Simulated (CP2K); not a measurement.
# PM3 run of InN2H5 (SMILES [NH2][InH][NH2])

Aim: the energy change on altering one bond length of InN2H5 at PM3, from 2 runs. 

The results are computed with CP2K 2026.2.

6 further runs of the same task are left out: 3 that didn't finish, 3 set aside as unsound or not needed. Runs told in other sessions of the task aren't counted.

### 1 The structure to begin with

InN2H5: 8 atoms, total charge 0, spin state singlet. SMILES: `[NH2][InH][NH2]`. Geometry: relaxed at PBE0-D4/def2-TZVP.

Bond lengths: N1–In2 2.018 Å, In2–N3 2.018 Å, N1–H4 1.008 Å, N1–H5 1.008 Å, In2–H6 1.703 Å, N3–H7 1.008 Å, N3–H8 1.008 Å. Angles: N1–In2–N3 112.7°, N1–In2–H6 123.6°, N3–In2–H6 123.6°, In2–N1–H4 119.3°, In2–N1–H5 119.7°, In2–N3–H7 119.7°, In2–N3–H8 119.3°, H4–N1–H5 109.6°, H7–N3–H8 109.6°.

### 2 A single-point energy at PM3

molecule.xyz

```xyz
8

N     -0.969700     0.858000    -1.127000
In     0.248000     0.564800     0.455500
N      0.742700    -1.375200     0.709600
H     -1.482100     0.076800    -1.506600
H     -1.538200     1.689200    -1.171800
H      0.799000     1.819200     1.467500
H      1.570900    -1.614700     1.231800
H      0.629500    -2.018100    -0.059000
```

run.inp

```
&GLOBAL
  PROJECT run
  RUN_TYPE ENERGY
  PRINT_LEVEL MEDIUM
&END GLOBAL

&FORCE_EVAL
  METHOD QUICKSTEP
  &DFT
    &QS
      METHOD PM3
      EPS_DEFAULT 1.0E-10
      &SE
        &COULOMB
          CUTOFF [angstrom] 50
          RC_RANGE [angstrom] 0
        &END COULOMB
        &EXCHANGE
          CUTOFF [angstrom] 50
          RC_RANGE [angstrom] 0
        &END EXCHANGE
      &END SE
    &END QS
    ! isolated system
    &POISSON
      PERIODIC NONE
      POISSON_SOLVER ANALYTIC
    &END POISSON
    &SCF
      SCF_GUESS ATOMIC
      EPS_SCF 1.0E-07
      MAX_SCF 50
      &OT
        MINIMIZER DIIS
        PRECONDITIONER FULL_SINGLE_INVERSE
      &END OT
      &OUTER_SCF
        EPS_SCF 1.0E-07
        MAX_SCF 5
      &END OUTER_SCF
    &END SCF
    &PRINT
      &MOMENTS
        PERIODIC F
        REFERENCE COM
        MAX_MOMENT 1
      &END MOMENTS
      &MO_CUBES
        NLUMO 1
        NHOMO -1
        WRITE_CUBE F
      &END MO_CUBES
      &HIRSHFELD OFF
      &END HIRSHFELD
    &END PRINT
  &END DFT
  &SUBSYS
    ! vacuum box
    &CELL
      ABC 15.1 15.8 15
      PERIODIC NONE
    &END CELL
    &TOPOLOGY
      COORD_FILE_NAME molecule.xyz
      COORD_FILE_FORMAT XYZ
      &CENTER_COORDINATES
      &END CENTER_COORDINATES
    &END TOPOLOGY
  &END SUBSYS
&END FORCE_EVAL
```

The run is started by

```sh
$ OMP_NUM_THREADS=1 cp2k.psmp -i run.inp > run.out 2>&1
```

The program printed:

```text
CP2K| version string:                                       CP2K version 2026.2
[...]
 GLOBAL| Method name                                                        CP2K
[...]
 GLOBAL| Run type                                                         ENERGY
[...]
                             - Atoms:                                          8
[...]
                             - Spherical basis functions:                     17
[...]
 Number of electrons:                                                         18
[...]
     1 OT DIIS     0.80E-01    0.0     0.34620616       -13.4119458742 -1.34E+01
[...]
    15 OT DIIS     0.80E-01    0.0     0.00000008       -16.7332379742 -4.44E-13
  *** SCF run converged in    15 steps ***
  Core-core repulsion energy [eV]:                            717.83558590599864
  Core Hamiltonian energy [eV]:                              -683.89542140156527
  Two-electron integral energy [eV]:                         -978.54945236857145
  Electronic energy [eV]:                                   -1173.17014758585105
  Total energy [eV]:                                         -455.33456167985236
  Atomic reference energy [eV]:                               456.18138952860323
  Heat of formation [kcal/mol]:                                19.52831565872831
[...]
 SE_DIPOLE| Moment [Debye]          0.63851426       1.45417475       1.17166709
 SE_DIPOLE| Derivative [a.u.]       0.00000000       0.00000000       0.00000000
 *** WARNING in qs_scf_post_se.F:140 :: Printing of MO cube files not ***
 *** implemented for Semi-Empirical method.                           ***
 ENERGY| Total FORCE_EVAL ( QS ) energy [hartree]            -16.733237974229095
[...]
```

Run time: 0.77 s. Hardware: 1 thread of Arm Neoverse V1, shared host.

### 3 The distorted shape

molecule.xyz

```xyz
8

N     -1.943841     1.092556    -2.392976
In     0.248000     0.564800     0.455500
N      0.742700    -1.375200     0.709600
H     -2.456241     0.311356    -2.772576
H     -2.512341     1.923756    -2.437776
H      0.799000     1.819200     1.467500
H      1.570900    -1.614700     1.231800
H      0.629500    -2.018100    -0.059000
```

mol.inp

```
&GLOBAL
 PROJECT mol
 RUN_TYPE ENERGY
 PRINT_LEVEL MEDIUM
&END
&FORCE_EVAL
 METHOD QUICKSTEP
 &DFT
  &QS
   METHOD PM3
   EPS_DEFAULT 1.0E-10
   &SE
    &COULOMB
     CUTOFF [angstrom] 50
     RC_RANGE [angstrom] 0
    &END
    &EXCHANGE
     CUTOFF [angstrom] 50
     RC_RANGE [angstrom] 0
    &END
   &END
  &END
  &POISSON
   PERIODIC NONE
   POISSON_SOLVER ANALYTIC
  &END
  &SCF
   SCF_GUESS ATOMIC
   EPS_SCF 1.0E-07
   MAX_SCF 50
   &OT
    MINIMIZER DIIS
    PRECONDITIONER FULL_SINGLE_INVERSE
   &END
   &OUTER_SCF
    EPS_SCF 1.0E-07
    MAX_SCF 5
   &END
  &END
  &PRINT
   &MOMENTS
    PERIODIC F
    REFERENCE COM
    MAX_MOMENT 1
   &END
   &MO_CUBES
    NLUMO 1
    NHOMO -1
    WRITE_CUBE F
   &END
   &HIRSHFELD OFF
   &END
  &END
 &END
 &SUBSYS
  # box in angstrom
  &CELL
   ABC 16.1 15.9 16.2
   PERIODIC NONE
  &END
  &TOPOLOGY
   COORD_FILE_NAME molecule.xyz
   COORD_FILE_FORMAT XYZ
   &CENTER_COORDINATES
   &END
  &END
 &END
&END
```

The run is started by

```sh
$ OMP_NUM_THREADS=1 cp2k.psmp -i mol.inp > mol.out 2>&1
```

The program printed:

```text
CP2K| version string:                                       CP2K version 2026.2
[...]
 GLOBAL| Method name                                                        CP2K
[...]
 GLOBAL| Run type                                                         ENERGY
[...]
                             - Atoms:                                          8
[...]
                             - Spherical basis functions:                     17
[...]
 Number of electrons:                                                         18
[...]
     1 OT DIIS     0.80E-01    0.0     0.33228288       -13.4378306666 -1.34E+01
[...]
    20 OT DIIS     0.80E-01    0.0     0.00000008       -16.5625916935 -1.04E-12
  *** SCF run converged in    20 steps ***
  Core-core repulsion energy [eV]:                            620.43932406573208
  Core Hamiltonian energy [eV]:                              -679.17410437587387
  Two-electron integral energy [eV]:                         -783.91251984484325
  Electronic energy [eV]:                                   -1071.13036429829549
  Total energy [eV]:                                         -450.69104023256335
  Atomic reference energy [eV]:                               456.18138952860323
  Heat of formation [kcal/mol]:                               126.61047258648476
[...]
 SE_DIPOLE| Moment [Debye]          0.12924454       2.26938958      -0.19382972
 SE_DIPOLE| Derivative [a.u.]       0.00000000       0.00000000       0.00000000
 *** WARNING in qs_scf_post_se.F:140 :: Printing of MO cube files not ***
 *** implemented for Semi-Empirical method.                           ***
 ENERGY| Total FORCE_EVAL ( QS ) energy [hartree]            -16.562591693548658
[...]
```

Run time: 0.78 s. Hardware: 1 thread of Arm Neoverse V1, shared host.

### 4 Outcome

At PM3:

```
                                                          quantity           value
                                         first shape: total energy    -16.73324 Eh
                                        first shape: dipole moment          1.97 D
                                    first shape: heat of formation   19.5 kcal/mol
                                     distorted shape: total energy    -16.56259 Eh
                                    distorted shape: dipole moment          2.28 D
                                distorted shape: heat of formation  126.6 kcal/mol
energy change with the N1–In2 bond stretched from 2.018 to 3.633 Å        4.644 eV
```

What this shows: With the N1–In2 bond stretched from 2.018 to 3.633 Å the energy rises by 4.64 eV (107 kcal/mol). The first shape isn't relaxed at this level, so the change isn't measured from a minimum. A restricted reference can't describe the breaking bond well at this length.
